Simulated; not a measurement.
# ZnPd: the cost of one run

Computed with an electronic-structure code (DFT PBE, scalar-relativistic, plane waves, PAW, unless a step's input says otherwise).

1 further run of the same task is left out (set aside as unsound or not needed).

## (1) Starting point

Symmetry: Pm-3m, No. 221, cubic system. The conventional cell has a = 2.891 Å, b = 2.891 Å, c = 2.891 Å, α = 90.00°, β = 90.00°, γ = 90.00°. Zn (site symmetry m-3m) has 8 Ni at 2.50 Å as nearest neighbours. Around Ni (site symmetry m-3m) lie 8 Zn at 2.50 Å.

As a file:

```cif
data_structure
_symmetry_space_group_name_H-M 'P 1'
_symmetry_Int_Tables_number 1
_cell_length_a 2.8907
_cell_length_b 2.8907
_cell_length_c 2.8907
_cell_angle_alpha 90.000
_cell_angle_beta 90.000
_cell_angle_gamma 90.000
_cell_volume 24.16
loop_
_atom_site_label
_atom_site_type_symbol
_atom_site_fract_x
_atom_site_fract_y
_atom_site_fract_z
_atom_site_occupancy
Zn1 Zn 0.50000 0.50000 0.50000 1
Ni1 Ni 0.00000 0.00000 0.00000 1
```

This cell was relaxed beforehand with the same method: volume 12.08 Å³/atom, gap on the mesh none (metal).

## (2) Swap Ni → Pd

ZnPd starts from the relaxed positions of ZnNi, with all lengths scaled by 1.040, a guess from tabulated radii.

## (3) Quick check of gap, pressure and forces (ZnPd)

Input file input.yaml:

```yaml
crystal:
  lattice:
    - [3.0073282993, 0.0, 0.0]
    - [0.0, 3.0073282993, 0.0]
    - [0.0, 0.0, 3.0073282993]
  atoms:
    - { symbol: Zn, position: [0.5, 0.5, 0.5] }
    - { symbol: Pd, position: [0.0, 0.0, 0.0] }
basis:
  ecutwfc: 420
kpoints:
  mp_grid: { grid: [6, 6, 6] }
hamiltonian:
  xc: pbe
scf:
  occupations: { method: gaussian, width: 0.1 }
output:
  forces: true
  stress: true
  eigenvalues: true
```

What time and memory should one allow on 1 thread of an Arm CPU, shared host?

About 1.6 s, with a peak of 0.39 GiB.
